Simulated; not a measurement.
# C2H7NSi (SMILES C=N[SiH2]C): CAM-B3LYP/6-31G(d) (spherical functions)

Aim: the vertical ionisation energy of C2H7NSi at CAM-B3LYP/6-31G* (spherical functions), from 2 runs. 

The calculation is run with an electronic-structure code.

63 further runs of the same task are left out: 63 set aside as unsound or not needed. Runs told in other sessions of the task aren't counted.

## (1) The molecule

C2H7NSi: 11 atoms, total charge 0, spin state singlet. SMILES: `C=N[SiH2]C`. The shape is that of a PBE0-D4/def2-TZVP optimisation. This is one conformer, not always the lowest.

Bond lengths: C1–N2 1.257 Å, N2–Si3 1.747 Å, Si3–C4 1.862 Å, C1–H5 1.097 Å, C1–H6 1.103 Å, Si3–H7 1.497 Å, Si3–H8 1.486 Å, C4–H9 1.092 Å, C4–H10 1.093 Å, C4–H11 1.092 Å. Some angles: C1–N2–Si3 124.0°, N2–Si3–C4 108.8°, N2–C1–H5 120.4°, N2–C1–H6 124.2°, N2–Si3–H7 110.9°, N2–Si3–H8 106.9°, C4–Si3–H7 110.6°, C4–Si3–H8 110.8°, Si3–C4–H9 110.4°, Si3–C4–H10 110.6°.

## (2) A single-point energy at CAM-B3LYP/6-31G(d) (spherical functions)

job.yaml reads:

```yaml
crystal:
  periodic: [false, false, false]
  atoms:
    - {symbol: C, position_ang: [-0.763200, 2.027200, 0.389900]}
    - {symbol: "N", position_ang: [-0.749500, 1.001600, -0.336400]}
    - {symbol: Si, position_ang: [-0.379200, -0.602800, 0.247400]}
    - {symbol: C, position_ang: [1.068600, -1.271000, -0.713200]}
    - {symbol: H, position_ang: [-0.997700, 3.009000, -0.039500]}
    - {symbol: H, position_ang: [-0.550300, 2.023600, 1.471900]}
    - {symbol: H, position_ang: [-0.075100, -0.581600, 1.713400]}
    - {symbol: H, position_ang: [-1.590400, -1.434700, 0.023400]}
    - {symbol: H, position_ang: [0.849500, -1.270200, -1.783000]}
    - {symbol: H, position_ang: [1.292800, -2.296000, -0.407900]}
    - {symbol: H, position_ang: [1.959900, -0.662200, -0.545500]}
basis:
  gaussian: {orbitals: 6-31G_st_-spherical.json}
accuracy: high
hamiltonian: {xc: {name: CAM-B3LYP}}
output: {orbitals: {seedname: orbitals}}
```

The basis set 6-31G* is read from a file made from the Basis Set Exchange's data (not shown).

Started as:

```bash
$ dft run job.yaml --threads 1 --pin off --max-ram 3480MiB --events-out events.jsonl --progress --plain --runs-dir runs
```

What it wrote:

```text
Warning: RAYON_NUM_THREADS=1 ignored (pool sized by the plan → 1); use --threads N
Functional definition: CAM-B3LYP
  name "CAM-B3LYP"
  parameter alpha = 0.19
  parameter beta = 0.46
  parameter omega = 0.33/bohr
  parameter ac = 0.81
  exchange = (1 - alpha - beta)*b88_x + beta*b88_x_sr(omega) + alpha*exact_x + beta*exact_x_lr(omega)
  correlation = (1 - ac)*vwn5_c + ac*lyp_c
1802 factors; integrals over basis functions are off by at most 3.9e-9 eV
430 factors; integrals over basis functions are off by at most 2.6e-9 eV
mean field evaluation 1: about -11547.3177 eV, gradient 5.0e1 eV
mean field evaluation 2: about -11545.2739 eV, gradient 5.9e1 eV
mean field evaluation 4: about -11552.8266 eV, gradient 2.2e0 eV
mean field evaluation 8: about -11553.0396 eV, gradient 1.3e-1 eV
mean field evaluation 16: about -11553.0397 eV, gradient 2.6e-5 eV
mean field -11553.03968775 eV, -424.5663775931 hartree, gradient 5.8e-8 eV, S^2 0.000000; 0 other end points of the search recorded, 0 dependent functions left out
reference -11553.03970739 eV, -424.5663783151 hartree; 20, 20 occupied and 54, 54 virtual orbitals, 1802 factors
Total energy: -11553.03970739 eV, -424.5663783151 hartree
```

It took 8.1 s on 1 thread of Arm Neoverse V1, shared host; peak memory 0.27 GiB.

## (3) The doublet cation at the same level

in.yaml reads:

```yaml
crystal:
  periodic: [false, false, false]
  atoms:
    - {symbol: C, position_ang: [-0.763200, 2.027200, 0.389900]}
    - {symbol: N, position_ang: [-0.749500, 1.001600, -0.336400]}
    - {symbol: Si, position_ang: [-0.379200, -0.602800, 0.247400]}
    - {symbol: C, position_ang: [1.068600, -1.271000, -0.713200]}
    - {symbol: H, position_ang: [-0.997700, 3.009000, -0.039500]}
    - {symbol: H, position_ang: [-0.550300, 2.023600, 1.471900]}
    - {symbol: H, position_ang: [-0.075100, -0.581600, 1.713400]}
    - {symbol: H, position_ang: [-1.590400, -1.434700, 0.023400]}
    - {symbol: H, position_ang: [0.849500, -1.270200, -1.783000]}
    - {symbol: H, position_ang: [1.292800, -2.296000, -0.407900]}
    - {symbol: H, position_ang: [1.959900, -0.662200, -0.545500]}
basis:
  gaussian:
    orbitals: 6-31G_st_-spherical.json
total_charge: 1
magnetization:
  spin_polarized: true
  initial_magnetization: 1
hamiltonian:
  xc: {name: CAM-B3LYP}
accuracy: high
output: {orbitals: {seedname: orbitals}}
```

The basis set 6-31G* is read from a file made from the Basis Set Exchange's data (not shown).

Started as:

```bash
$ dft run in.yaml --threads 1 --pin off --max-ram 3480MiB --events-out events.jsonl --progress --plain --runs-dir runs
```

What it wrote, shortened:

```text
Warning: RAYON_NUM_THREADS=1 ignored (pool sized by the plan → 1); use --threads N
[... 2 set-up lines as earlier in the session ...]
[...]
1802 factors; integrals over basis functions are off by at most 3.9e-9 eV
430 factors; integrals over basis functions are off by at most 2.6e-9 eV
[...]
mean field -11543.81519334 eV, -424.2273836762 hartree, gradient 5.6e-8 eV, S^2 0.761594; 2 other end points of the search recorded, 0 dependent functions left out
reference -11543.81521226 eV, -424.2273843715 hartree; 20, 19 occupied and 54, 55 virtual orbitals, 1802 factors
Total energy: -11543.81521226 eV, -424.2273843715 hartree
```

Run time: 19 s. Hardware: 1 thread of Arm Neoverse V1, shared host; peak memory 0.39 GiB.

## (4) Results

At CAM-B3LYP/6-31G* (spherical functions):

| quantity | value |
| --- | --- |
| singlet C2H7NSi: total energy | -424.56638 Eh |
| singlet C2H7NSi: HOMO energy | -8.23 eV |
| singlet C2H7NSi: LUMO energy | 0.91 eV |
| singlet C2H7NSi: HOMO–LUMO gap | 9.13 eV |
| doublet cation: total energy | -424.22738 Eh |
| doublet cation: HOMO energy (highest over α and β) | -15.27 eV |
| doublet cation: LUMO energy (lowest over α and β) | -10.21 eV |
| doublet cation: ⟨S²⟩ | 0.762 |
| vertical ionisation energy (to the doublet cation) | 9.224 eV |

In words: Removing an electron at fixed nuclei costs 9.22 eV (213 kcal/mol). The negative HOMO energy of the first species, 8.23 eV, lies 1.00 eV below that difference.
